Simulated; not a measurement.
# Hf2Te3: one candidate of a structure search

Aim: relax a trial structure of Hf2Te3 and see where it ends.

Program: an electronic-structure code. Level of theory: DFT PBE, scalar-relativistic, plane waves, PAW. These are calculated values, not measurements.

**1. The starting structure**

It takes space group Cmmm (No. 65, orthorhombic). Conventional cell: a = 5.508 Å, b = 10.115 Å, c = 5.966 Å, α = 90.00°, β = 90.00°, γ = 90.00°. Hf (site symmetry 2/m) has 2 Te at 2.53 Å and 2 Hf at 2.75 Å as nearest neighbours. Te (site symmetry 2mm) has 2 Hf at 2.53 Å and 2 Te at 2.70 to 2.81 Å as nearest neighbours. Te (site symmetry mmm) has 4 Te at 3.30 Å as nearest neighbours.

As a file:

```xyz
5
Lattice="2.7539 -5.0576 0.0000 2.7539 5.0576 0.0000 0.0000 0.0000 5.9657" Properties=species:S:1:pos:R:3 pbc="T T T"
Hf    1.3770    2.5288    0.0000
Hf    1.3770   -2.5288    0.0000
Te    1.3483    0.0000    0.0000
Te    4.1596    0.0000    0.0000
Te    2.7539    0.0000    2.9828
```

Recipe of the guess: random cell by space group and Wyckoff sites (Cmmm, No. 65). Its size is a rough estimate.

**2. A first look at the guess**

The input, input.yaml:

```yaml
crystal:
  lattice:
    - [2.7539447, -5.0575916, 0.0]
    - [2.7539447, 5.0575916, 0.0]
    - [0.0, 0.0, 5.965655]
  atoms:
    - { symbol: Hf, position: [0.0, 0.5, 0.0] }
    - { symbol: Hf, position: [0.5, 0.0, 0.0] }
    - { symbol: Te, position: [0.24479402, 0.24479402, 0.0] }
    - { symbol: Te, position: [0.75520598, 0.75520598, 0.0] }
    - { symbol: Te, position: [0.5, 0.5, 0.5] }
basis:
  ecutwfc: 420
kpoints:
  mp_grid: { grid: [4, 4, 4] }
hamiltonian:
  xc: pbe
scf:
  occupations: { method: gaussian, width: 0.1 }
  lower_state_search: "off"
output:
  forces: true
  stress: true
  eigenvalues: true
```

Run with:

```bash
> dft run input.yaml --threads 1 --pin off --max-ram 2560MiB --backend cpu --events-out ev --progress --plain --runs-dir out
```

The log of the run, shortened:

```text
Warning: RAYON_NUM_THREADS=1 ignored (pool sized by the plan → 1); use --threads N
[...]
Pseudopotentials: kind: paw
Pseudopotential: Hf, paw, valence charge 26, recommended cutoff 420 eV (normal), Hf.paw
Pseudopotential: Te, paw, valence charge 16, recommended cutoff 420 eV (normal), Te.paw
Functional definition: PBE
[...]
Crystal: 5 atoms, lattice volume = 166.183 Å³
Basis set: ecut = 420 eV, 3247 PW (Γ), exchange–correlation on 80×80×80 points (8 copies of the dense FFT grid, shifted against one another)
Bands: 60, of which v1, the nominal top of the filled ones, is band 50 counted from 1 (49 counted from 0)
Symmetry: 8 space group operations
Space group: Cmmm (ITA 65), of the structure as read, at distance tolerance 5.5e-5 Å
[...]
SCF converged after 8 iterations
Free energy (F): -52376.061662 eV
[...]
E sigma→0 (E₀):  -52376.046966 eV
Entropy (-TS):   -0.029392 eV (-5.878 meV/atom)
Fermi energy:    10.471723 eV
[...]
--- Forces (eV/Å), atoms counted from 1 ---
  atom   1  Hf     0.00000000     0.00000000     0.00000000
  atom   2  Hf     0.00000000     0.00000000     0.00000000
  atom   3  Te     0.53019877     0.00000000     0.00000000
  atom   4  Te    -0.53019877     0.00000000     0.00000000
  atom   5  Te     0.00000000     0.00000000     0.00000000
[...]
--- Stress (GPa, compression-positive) ---
       16.868204       0.000000       0.000000
        0.000000      29.640258       0.000000
        0.000000       0.000000       0.625029
  P = ⅓ Tr σ = 15.7112 GPa (157.112 kbar)
--- Band table (eV; the first three rows and the last of 21) ---
[...]
```

Run time: 12 s. Hardware: 1 thread of Intel Xeon Platinum 8259CL at 2.50GHz (Skylake/Cascade Lake), shared host; peak memory 0.56 GiB.

From the probe: pressure 15.7 GPa, largest force 0.53 eV/Å, gap on this mesh none (metal). A guess like this is first relaxed loosely on the coarse mesh.

**3. Rough relaxation on the coarse mesh**

input.yaml, as its differences from that of step 2:

```diff
@@ -24 +24,6 @@
   eigenvalues: true
+relax:
+  adjacent_minimum: "off"
+  f_tol: 0.04
+  max_steps: 70
+  cell: { stress_tol: 0.4 }
```

Run with:

```bash
> dft run input.yaml --threads 1 --pin off --max-ram 2560MiB --backend cpu --events-out ev --progress --plain --runs-dir out
```

The log of the run:

```text
Warning: RAYON_NUM_THREADS=1 ignored (pool sized by the plan → 1); use --threads N
Engine: dft, x86_64-unknown-linux-gnu
[... 4 set-up lines as earlier in the session ...]
  parameter kappa = 0.804
  parameter beta = 0.06672455060314922
  exchange = pbe_x(kappa = kappa, mu = beta*pi^2/3)
  correlation = pbe_c(beta = beta)
Crystal: 5 atoms, lattice volume = 166.183 Å³
Basis set: ecut = 420 eV, 3247 PW (Γ), exchange–correlation on 80×80×80 points (8 copies of the dense FFT grid, shifted against one another)
Bands: 60, of which v1, the nominal top of the filled ones, is band 50 counted from 1 (49 counted from 0)
[... 2 set-up lines as earlier in the session ...]
k-points: 21 of 64
Non-local potential: Hf, projectors of the file, l = 0: 3, l = 1: 2, l = 2: 2, l = 3: 3
Non-local potential: Te, projectors of the file, l = 0: 2, l = 1: 2, l = 2: 2, l = 3: 2
PAW form: soft (Blöchl's): semilocal exchange-correlation on the pseudo side does not see the compensation charge
PAW one-centre angular grid: Hf, 590 points (default); XC on 64 Gauss nodes
PAW one-centre angular grid: Te, 590 points (default); XC on 64 Gauss nodes
Initial density: superposition of atomic densities (neutral atoms: chi_scale 0, normalization atom), corrected by the library's trained network
Initial wavefunctions: pseudopotential atomic-orbital guess
Functional: x = pbe(κ = 0.804, μ = 0.2195149727645171), c = pbe(β = 0.06672455060314922)
SCF iter   1: F=—  HF=-52376.085014 eV  |F-HF|=—  |Δ(HF+E_count)|=         —  Δρ=5.35e-3  dr2=8.33e-2  ethr=1.77e-3  ⟨swp⟩=7.0  Hψ=4802  notcnv=0
preconditioner: auto → LDOS  [metal: Δε(μ)=0.046 eV  Ē_g=10.823 eV  σ=0.100 eV  W_gap=0.25  n_scr=50 (ndim 8)  ℏωp=21.2 eV  f_vac=0.206  D(μ)=5.63/eV (n_scr^D=48)  β→1.0]
SCF iter   2: F=—  HF=-52376.061846 eV  |F-HF|=—  |Δ(HF+E_count)|=   2.32e-2  Δρ=2.42e-3  dr2=8.41e-3  ethr=8.33e-5  ⟨swp⟩=2.0  Hψ=2639  notcnv=0  defer=35
SCF iter   3: F=—  HF=-52376.061750 eV  |F-HF|=—  |Δ(HF+E_count)|=   9.59e-5  Δρ=5.73e-4  dr2=1.42e-3  ethr=8.41e-6  ⟨swp⟩=2.0  Hψ=2261  notcnv=0  defer=35
SCF iter   4: F=—  HF=-52376.061758 eV  |F-HF|=—  |Δ(HF+E_count)|=   7.38e-6  Δρ=3.06e-4  dr2=3.10e-4  ethr=1.42e-6  ⟨swp⟩=2.0  Hψ=2222  notcnv=0  defer=35
SCF iter   5: F=—  HF=-52376.061691 eV  |F-HF|=—  |Δ(HF+E_count)|=   6.69e-5  Δρ=9.47e-5  dr2=2.71e-5  ethr=3.10e-7  ⟨swp⟩=2.0  Hψ=2224  notcnv=0  defer=35
SCF iter   6: F=—  HF=-52376.061661 eV  |F-HF|=—  |Δ(HF+E_count)|=   2.98e-5  Δρ=2.31e-5  dr2=1.58e-6  ethr=2.71e-8  ⟨swp⟩=2.0  Hψ=2223  notcnv=0  defer=35
SCF iter   7: F=—  HF=-52376.061662 eV  |F-HF|=—  |Δ(HF+E_count)|=   1.19e-6  Δρ=7.07e-6  dr2=7.71e-8  ethr=1.00e-10  ⟨swp⟩=9.9  Hψ=6215  notcnv=0
SCF iter   8: F=-52376.061662 eV  HF=-52376.061662 eV  |F-HF|=7.79e-8  |Δ(HF+E_count)|=   2.15e-8  Δρ=4.23e-6  dr2=3.94e-8  ethr=7.71e-11  ⟨swp⟩=5.2  Hψ=4510  notcnv=0
SCF 1 converged in 8 iterations: F = -52376.061662 eV  dr2 = 3.94e-8
relax step   1: F+E_penalty+E_count = -52376.06166197 eV  Δ(F+E_penalty+E_count) = +0.000e0 eV  max|allowed force component| = 5.302e-1 eV/Å  Δτ_max = 0.0000 Å  P = +15.711 GPa  Ω = 166.183 Å³  (8 SCF iters, dr2 threshold 1.00e-7 eV, accepted)
Crystal: 5 atoms, lattice volume = 179.888 Å³
Basis set: ecut = 420 eV, 3499 PW (Γ), exchange–correlation on 80×80×80 points (8 copies of the dense FFT grid, shifted against one another)
Initial density: handed on by an earlier stage of this run
Initial wavefunctions: those handed on with the density
iter 1 solved again at ethr=1.47e-3 eV; its pass at ethr=3.10e-3 eV (dr2=1.47e0 eV) is discarded
SCF iter   1: F=—  HF=-52377.799690 eV  |F-HF|=—  |Δ(HF+E_count)|=         —  Δρ=1.34e-2  dr2=1.48e0  ethr=1.47e-3  ⟨swp⟩=1.2  Hψ=6533  notcnv=0
preconditioner: auto → LDOS  [metal: Δε(μ)=0.044 eV  Ē_g=10.598 eV  σ=0.100 eV  W_gap=0.24  n_scr=54 (ndim 8)  ℏωp=20.3 eV  f_vac=0.214  D(μ)=4.32/eV (n_scr^D=20)  β→1.0]
SCF iter   2: F=—  HF=-52377.582712 eV  |F-HF|=—  |Δ(HF+E_count)|=   2.17e-1  Δρ=6.28e-3  dr2=1.04e-1  ethr=1.47e-3  ⟨swp⟩=3.0  Hψ=1867  notcnv=0
SCF iter   3: F=—  HF=-52377.564356 eV  |F-HF|=—  |Δ(HF+E_count)|=   1.84e-2  Δρ=1.77e-3  dr2=1.43e-2  ethr=1.04e-4  ⟨swp⟩=2.0  Hψ=2333  notcnv=0  defer=40
SCF iter   4: F=—  HF=-52377.562342 eV  |F-HF|=—  |Δ(HF+E_count)|=   2.01e-3  Δρ=5.77e-4  dr2=1.34e-3  ethr=1.43e-5  ⟨swp⟩=2.0  Hψ=1843  notcnv=0  defer=40
SCF iter   5: F=—  HF=-52377.562094 eV  |F-HF|=—  |Δ(HF+E_count)|=   2.49e-4  Δρ=2.51e-4  dr2=1.64e-4  ethr=1.34e-6  ⟨swp⟩=2.0  Hψ=2272  notcnv=0  defer=40
SCF iter   6: F=—  HF=-52377.561978 eV  |F-HF|=—  |Δ(HF+E_count)|=   1.16e-4  Δρ=1.03e-4  dr2=3.69e-5  ethr=1.64e-7  ⟨swp⟩=2.0  Hψ=2276  notcnv=0  defer=40
SCF iter   7: F=—  HF=-52377.561984 eV  |F-HF|=—  |Δ(HF+E_count)|=   6.05e-6  Δρ=3.89e-5  dr2=5.36e-6  ethr=3.69e-8  ⟨swp⟩=2.1  Hψ=1905  notcnv=0  defer=40
SCF iter   8: F=—  HF=-52377.561985 eV  |F-HF|=—  |Δ(HF+E_count)|=   1.14e-6  Δρ=1.38e-5  dr2=6.16e-7  ethr=5.36e-9  ⟨swp⟩=2.0  Hψ=2228  notcnv=0  defer=40
SCF iter   9: F=-52377.561985 eV  HF=-52377.561985 eV  |F-HF|=1.75e-8  |Δ(HF+E_count)|=   5.79e-8  Δρ=4.03e-6  dr2=5.53e-8  ethr=5.00e-10  ⟨swp⟩=10.9  Hψ=5503  notcnv=0
SCF 2 converged in 9 iterations: F = -52377.561985 eV  dr2 = 5.53e-8
relax step   2: F+E_penalty+E_count = -52377.56198516 eV  Δ(F+E_penalty+E_count) = -1.500e0 eV  max|allowed force component| = 7.730e-2 eV/Å  Δτ_max = 0.0206 Å  P = +7.374 GPa  Ω = 179.888 Å³  energy of the carried Pulay correction = -2.612e-3 eV  (9 SCF iters, dr2 threshold 5.00e-7 eV, accepted)
Crystal: 5 atoms, lattice volume = 193.229 Å³
Basis set: ecut = 420 eV, 3765 PW (Γ), exchange–correlation on 80×80×80 points (8 copies of the dense FFT grid, shifted against one another)
iter 1 solved again at ethr=1.24e-3 eV; its pass at ethr=3.10e-3 eV (dr2=1.24e0 eV) is discarded
SCF iter   1: F=—  HF=-52378.351747 eV  |F-HF|=—  |Δ(HF+E_count)|=         —  Δρ=1.12e-2  dr2=1.24e0  ethr=1.24e-3  ⟨swp⟩=1.0  Hψ=6656  notcnv=0
preconditioner: auto → LDOS  [metal: Δε(μ)=0.014 eV  Ē_g=10.478 eV  σ=0.100 eV  W_gap=0.08  n_scr=58 (ndim 8)  ℏωp=19.6 eV  f_vac=0.215  D(μ)=4.37/eV (n_scr^D=24)  β→1.0]
SCF iter   2: F=—  HF=-52378.179513 eV  |F-HF|=—  |Δ(HF+E_count)|=   1.72e-1  Δρ=4.63e-3  dr2=6.52e-2  ethr=1.24e-3  ⟨swp⟩=3.0  Hψ=1790  notcnv=0
SCF iter   3: F=—  HF=-52378.169103 eV  |F-HF|=—  |Δ(HF+E_count)|=   1.04e-2  Δρ=1.37e-3  dr2=1.10e-2  ethr=6.52e-5  ⟨swp⟩=2.0  Hψ=2230  notcnv=0  defer=18
SCF iter   4: F=—  HF=-52378.167826 eV  |F-HF|=—  |Δ(HF+E_count)|=   1.28e-3  Δρ=6.02e-4  dr2=7.33e-4  ethr=1.10e-5  ⟨swp⟩=2.0  Hψ=2004  notcnv=0  defer=18
SCF iter   5: F=—  HF=-52378.167182 eV  |F-HF|=—  |Δ(HF+E_count)|=   6.44e-4  Δρ=2.06e-4  dr2=1.73e-4  ethr=7.33e-7  ⟨swp⟩=2.0  Hψ=2271  notcnv=0  defer=18
SCF iter   6: F=—  HF=-52378.167171 eV  |F-HF|=—  |Δ(HF+E_count)|=   1.11e-5  Δρ=6.81e-5  dr2=1.88e-5  ethr=1.73e-7  ⟨swp⟩=2.0  Hψ=1952  notcnv=0  defer=18
SCF iter   7: F=—  HF=-52378.167176 eV  |F-HF|=—  |Δ(HF+E_count)|=   4.94e-6  Δρ=1.83e-5  dr2=1.50e-6  ethr=1.88e-8  ⟨swp⟩=2.3  Hψ=2270  notcnv=0  defer=18
SCF iter   8: F=-52378.167176 eV  HF=-52378.167177 eV  |F-HF|=4.08e-8  |Δ(HF+E_count)|=   2.24e-7  Δρ=4.67e-6  dr2=8.83e-8  ethr=5.00e-10  ⟨swp⟩=10.0  Hψ=6035  notcnv=0
SCF 3 converged in 8 iterations: F = -52378.167176 eV  dr2 = 8.83e-8
relax step   3: F+E_penalty+E_count = -52378.16717649 eV  Δ(F+E_penalty+E_count) = -6.052e-1 eV  max|allowed force component| = 9.071e-2 eV/Å  Δτ_max = 0.0161 Å  P = +1.785 GPa  Ω = 193.229 Å³  energy of the carried Pulay correction = -4.965e-3 eV  (8 SCF iters, dr2 threshold 5.00e-7 eV, accepted)
[... 12 lines left out ...]
relax step   4: F+E_penalty+E_count = -52378.22355864 eV  Δ(F+E_penalty+E_count) = -5.638e-2 eV  max|allowed force component| = 3.249e-2 eV/Å  Δτ_max = 0.0012 Å  P = +0.284 GPa  Ω = 197.794 Å³  energy of the carried Pulay correction = -5.730e-3 eV  (7 SCF iters, dr2 threshold 5.00e-7 eV, accepted)
[... 12 lines left out ...]
relax step   5: F+E_penalty+E_count = -52378.22836286 eV  Δ(F+E_penalty+E_count) = -4.804e-3 eV  max|allowed force component| = 3.959e-2 eV/Å  Δτ_max = 0.0018 Å  P = +0.359 GPa  Ω = 195.116 Å³  energy of the carried Pulay correction = -5.284e-3 eV  (7 SCF iters, dr2 threshold 5.00e-7 eV, accepted)
[... 12 lines left out ...]
relax step   6: F+E_penalty+E_count = -52378.23013477 eV  Δ(F+E_penalty+E_count) = -1.772e-3 eV  max|allowed force component| = 3.351e-2 eV/Å  Δτ_max = 0.0048 Å  P = +0.031 GPa  Ω = 197.007 Å³  energy of the carried Pulay correction = -5.600e-3 eV  (7 SCF iters, dr2 threshold 5.00e-7 eV, accepted)
Basis set: ecut = 420 eV, 3855 PW (Γ), exchange–correlation on 90×90×80 points (8 copies of the dense FFT grid, shifted against one another)
Initial wavefunctions: pseudopotential atomic-orbital guess (no wavefunctions were taken with the density)
iter 1 solved again at ethr=1.50e-7 eV; its pass at ethr=3.10e-3 eV (dr2=1.50e-4 eV) is discarded
SCF iter   1: F=—  HF=-52378.232705 eV  |F-HF|=—  |Δ(HF+E_count)|=         —  Δρ=3.79e-4  dr2=2.44e-5  ethr=1.50e-7  ⟨swp⟩=4.0  Hψ=8079  notcnv=0
preconditioner: auto → LDOS  [metal: Δε(μ)=0.069 eV  Ē_g=10.499 eV  σ=0.100 eV  W_gap=0.34  n_scr=50 (ndim 8)  ℏωp=19.4 eV  f_vac=0.210  D(μ)=5.38/eV (n_scr^D=28)  β→1.0]
SCF iter   2: F=—  HF=-52378.238915 eV  |F-HF|=—  |Δ(HF+E_count)|=   6.21e-3  Δρ=1.18e-4  dr2=3.32e-5  ethr=2.44e-8  ⟨swp⟩=3.0  Hψ=2875  notcnv=0
SCF iter   3: F=—  HF=-52378.238877 eV  |F-HF|=—  |Δ(HF+E_count)|=   3.87e-5  Δρ=5.35e-5  dr2=5.24e-6  ethr=2.44e-8  ⟨swp⟩=3.0  Hψ=2593  notcnv=0
SCF iter   4: F=—  HF=-52378.238838 eV  |F-HF|=—  |Δ(HF+E_count)|=   3.86e-5  Δρ=1.00e-5  dr2=4.41e-7  ethr=5.24e-9  ⟨swp⟩=2.0  Hψ=2311  notcnv=0
SCF iter   5: F=—  HF=-52378.238838 eV  |F-HF|=—  |Δ(HF+E_count)|=   1.05e-7  Δρ=4.53e-6  dr2=6.47e-8  ethr=4.41e-10  ⟨swp⟩=2.0  Hψ=2163  notcnv=0
SCF iter   6: F=—  HF=-52378.238838 eV  |F-HF|=—  |Δ(HF+E_count)|=   6.18e-9  Δρ=1.24e-6  dr2=4.96e-9  ethr=6.47e-11  ⟨swp⟩=2.0  Hψ=2231  notcnv=0
SCF iter   7: F=-52378.238838 eV  HF=-52378.238838 eV  |F-HF|=5.97e-10  |Δ(HF+E_count)|=   4.26e-9  Δρ=6.57e-7  dr2=1.28e-9  ethr=3.20e-12  ⟨swp⟩=5.9  Hψ=4655  notcnv=0
SCF 7 converged in 7 iterations: F = -52378.238838 eV  dr2 = 1.28e-9
relax step   7: F+E_penalty+E_count = -52378.23883821 eV  Δ(F+E_penalty+E_count) = -8.703e-3 eV  max|allowed force component| = 3.322e-2 eV/Å  Δτ_max = 0.0000 Å  P = +0.092 GPa  Ω = 197.007 Å³  stress off target by 1.66e-1 GPa  SCF on the basis re-selected at this cell (its energy is not comparable with the rows above)  (7 SCF iters)
basis re-selected at this cell: Δ(F+E_penalty+E_count) = -8.703e-3 eV, ΔP = +0.061 GPa vs the last step (what re-selecting the basis moved, of the pressure what is left beyond the Pulay correction that the steps carried, after the strain that the cell walked since its last selection, with what the two solves' SCF thresholds leave and, on support functions, any second-order correction that the steps lacked; it is no measure of the basis error at this ecutwfc). The dense FFT grid was sized anew with the basis: this SCF ran on 45×45×40 points, the steps before it on 40×40×40, so part of this shift can come from that change (see relax.cell in the input reference). This SCF's stress stands 1.66e-1 GPa from its target on what of the cell is left free (relax.cell.stress_tol is 4.00e-1 GPa) and its largest allowed force component is 3.32e-2 eV/Å (relax.f_tol is 4.00e-2 eV/Å): within both
SCF converged after 7 iterations
Free energy (F): -52378.238838 eV
Harris-Foulkes:  -52378.238838 eV  (|F-HF|=5.97e-10)
Internal energy: -52378.211979 eV  (E = F + TS)
E sigma→0 (E₀):  -52378.225408 eV
Entropy (-TS):   -0.026859 eV (-5.372 meV/atom)
Fermi energy:    8.437096 eV
--- Per-component energies (eV) ---
  E_band       = -1399.761539
  E_kinetic    = 1384.860880
  E_local      = -20945.138975  (includes V_loc(G=0)·N_el)
  E_nonlocal   = -3420.443199
  E_hartree    = 10354.731110
  E_xc         = -968.165809
  E_vxc        = -838.209936  (∫ρ·V_xc dr)
  E_paw        = -27840.081359  (= ΣΔE_a)
  E_vpaw       = 1709.706576  (= ΣTr[D̂ρ^β])
  E_aug_tail   = -0.000586  (compensation charges beyond the density's cutoff)
  E_ewald      = -10943.974040
  E_smearing   = -0.026859  (= −TS)
  E_closure    = -0.000000  (closes the sum)
  Σ components = -52378.238838   (vs F -52378.238838, Δ=0.00e0)
--- Forces (eV/Å), atoms counted from 1 ---
  atom   1  Hf     0.00000000    -0.00000000     0.00000000
  atom   2  Hf     0.00000000    -0.00000000     0.00000000
  atom   3  Te     0.03322478    -0.00000000     0.00000000
  atom   4  Te    -0.03322478     0.00000000     0.00000000
  atom   5  Te    -0.00000000    -0.00000000     0.00000000
  max |Σ_I F_I| component: 6.94e-18 eV/Å
--- Stress (GPa, compression-positive) ---
        0.103260       0.000000       0.000000
        0.000000       0.165623      -0.000000
        0.000000      -0.000000       0.007731
  P = ⅓ Tr σ = 0.0922 GPa (0.922 kbar)
--- Band table (eV; the first three rows and the last of 21) ---
  k-point 0: bands = ["-54.5978", "-54.5614", "-29.4736", "-29.4034", "-29.3702", "-29.3572", "-29.3448", "-29.3106", "-29.2577", "-29.2556", "-29.2366", "-29.2337", "-28.4282", "-28.3927", "-28.3846", "-28.2869", "-28.2865", "-23.4370", "-23.3702", "-23.3473", "-23.2660", "-23.2635", "-22.6374", "-5.1448", "-4.6430", "-4.6419", "-4.6416", "-4.6358", "-4.5908", "-4.5635", "-4.5560", "-4.5474", "-4.5437", "-4.5094", "-4.4966", "-4.4955", "-4.4658", "-4.4453", "-2.1023", "-1.8953", "2.3587", "3.3250", "3.9709", "4.0675", "5.3462", "6.2140", "7.0680", "7.0994", "7.8073", "8.1809", "8.2214", "8.7330", "8.8777", "9.4332", "9.6143", "9.8952", "10.9601", "11.3598", "11.6088", "11.8521"]
  k-point 1: bands = ["-54.5978", "-54.5614", "-29.4736", "-29.4036", "-29.3702", "-29.3572", "-29.3448", "-29.3106", "-29.2578", "-29.2555", "-29.2365", "-29.2337", "-28.4281", "-28.3927", "-28.3845", "-28.2869", "-28.2866", "-23.4371", "-23.3703", "-23.3473", "-23.2660", "-23.2635", "-22.6374", "-5.0648", "-4.6431", "-4.6419", "-4.6416", "-4.6358", "-4.5907", "-4.5635", "-4.5560", "-4.5475", "-4.5437", "-4.5094", "-4.4966", "-4.4955", "-4.4657", "-4.4453", "-2.1497", "-2.0808", "2.0529", "4.0524", "4.0779", "4.3403", "5.3729", "5.4057", "6.5688", "7.8683", "7.9426", "8.2731", "8.6030", "8.6659", "8.8348", "9.6271", "9.7871", "9.8399", "10.7621", "11.0384", "11.3689", "11.6096"]
  k-point 2: bands = ["-54.5978", "-54.5614", "-29.4736", "-29.4038", "-29.3701", "-29.3572", "-29.3448", "-29.3106", "-29.2579", "-29.2554", "-29.2365", "-29.2337", "-28.4280", "-28.3927", "-28.3844", "-28.2869", "-28.2866", "-23.4372", "-23.3703", "-23.3472", "-23.2660", "-23.2635", "-22.6374", "-4.9746", "-4.6432", "-4.6419", "-4.6415", "-4.6358", "-4.5907", "-4.5635", "-4.5560", "-4.5475", "-4.5437", "-4.5094", "-4.4966", "-4.4955", "-4.4657", "-4.4453", "-2.3983", "-2.0590", "1.9296", "4.0882", "4.1474", "4.9448", "5.4572", "5.4602", "6.2268", "7.3151", "7.8105", "8.7443", "8.9514", "9.0639", "9.2775", "9.5487", "9.7627", "9.8965", "9.9378", "11.2956", "11.3056", "11.6107"]
  k-point 20: bands = ["-54.5977", "-54.5615", "-29.4749", "-29.4038", "-29.3701", "-29.3562", "-29.3445", "-29.3107", "-29.2622", "-29.2508", "-29.2368", "-29.2335", "-28.4280", "-28.3927", "-28.3844", "-28.2869", "-28.2866", "-23.4364", "-23.3710", "-23.3348", "-23.2771", "-23.2668", "-22.6369", "-4.8098", "-4.6422", "-4.6370", "-4.6365", "-4.5932", "-4.5726", "-4.5634", "-4.5560", "-4.5471", "-4.5437", "-4.5097", "-4.4973", "-4.4578", "-4.4447", "-4.4099", "-2.4737", "-2.3952", "2.0578", "2.1549", "5.0968", "5.1157", "6.1177", "6.2003", "6.3612", "6.9463", "7.6550", "7.6913", "8.8378", "9.3357", "9.7095", "9.8480", "10.0322", "10.1447", "10.7375", "10.7568", "11.6350", "11.9533"]
--- Relaxed structure (6 steps of the walk, 6 accepted, 1 SCFs on fresh bases) ---
  F+E_penalty+E_count = -52378.23883821 eV   max|allowed force component| = 3.322e-2 eV/Å   (the final SCF, on the basis selected at the relaxed cell)
  cell:  # Å, volume = 197.0067 Å³
    - [3.013343259949302, -5.610744482074243, 0.0]
    - [3.013343259949302, 5.610744482074243, 0.0]
    - [0.0, 0.0, 5.82615186230913]
  atoms:
    - { symbol: Hf, position: [-2.7755575615628914e-17, 0.5, 0.0] }
    - { symbol: Hf, position: [0.5, -2.7755575615628914e-17, 0.0] }
    - { symbol: Te, position: [0.24529430232003246, 0.24529430232003246, 0.0] }
    - { symbol: Te, position: [0.7547056976799676, 0.7547056976799676, 0.0] }
    - { symbol: Te, position: [0.49999999999999994, 0.49999999999999994, 0.49999999999999994] }
```

Run time: 92 s. Hardware: 1 thread of Intel Xeon Platinum 8259CL at 2.50GHz (Skylake/Cascade Lake), shared host; peak memory 0.62 GiB.

Relaxation path:

```csv
step,E - E(step 1) (eV/cell),largest force component (eV/Å),pressure (GPa),volume (Å³)
1,0.0000,0.5302,15.71,166.18
2,-1.5003,0.0773,7.37,179.89
3,-2.1055,0.0907,1.78,193.23
4,-2.1619,0.0325,0.28,197.79
5,-2.1667,0.0396,0.36,195.12
6,-2.1685,0.0335,0.03,197.01
7,-2.1772,0.0332,0.09,197.01
```

Step 1 is the start. Step 7 repeats the geometry before it on a plane-wave basis chosen anew for that cell, so its energy need not be comparable with the rows above.

Lengths and angles in the start's conventional setting:

|  | before | after | change |
| --- | --- | --- | --- |
| a (Å) | 5.508 | 6.027 | +9.4 % |
| b (Å) | 10.115 | 11.221 | +10.9 % |
| c (Å) | 5.966 | 5.826 | -2.3 % |
| volume (Å³/atom) | 33.24 | 39.40 | +18.5 % |
| shortest distance (Å) | 2.529 | 2.806 | +10.9 % |
| space group (0.01 Å) | Cmmm | Cmmm | same |

Forces and stress were held to the start's 8 operations: a distortion of lower symmetry was not tested.

[end of part 1 of 3]
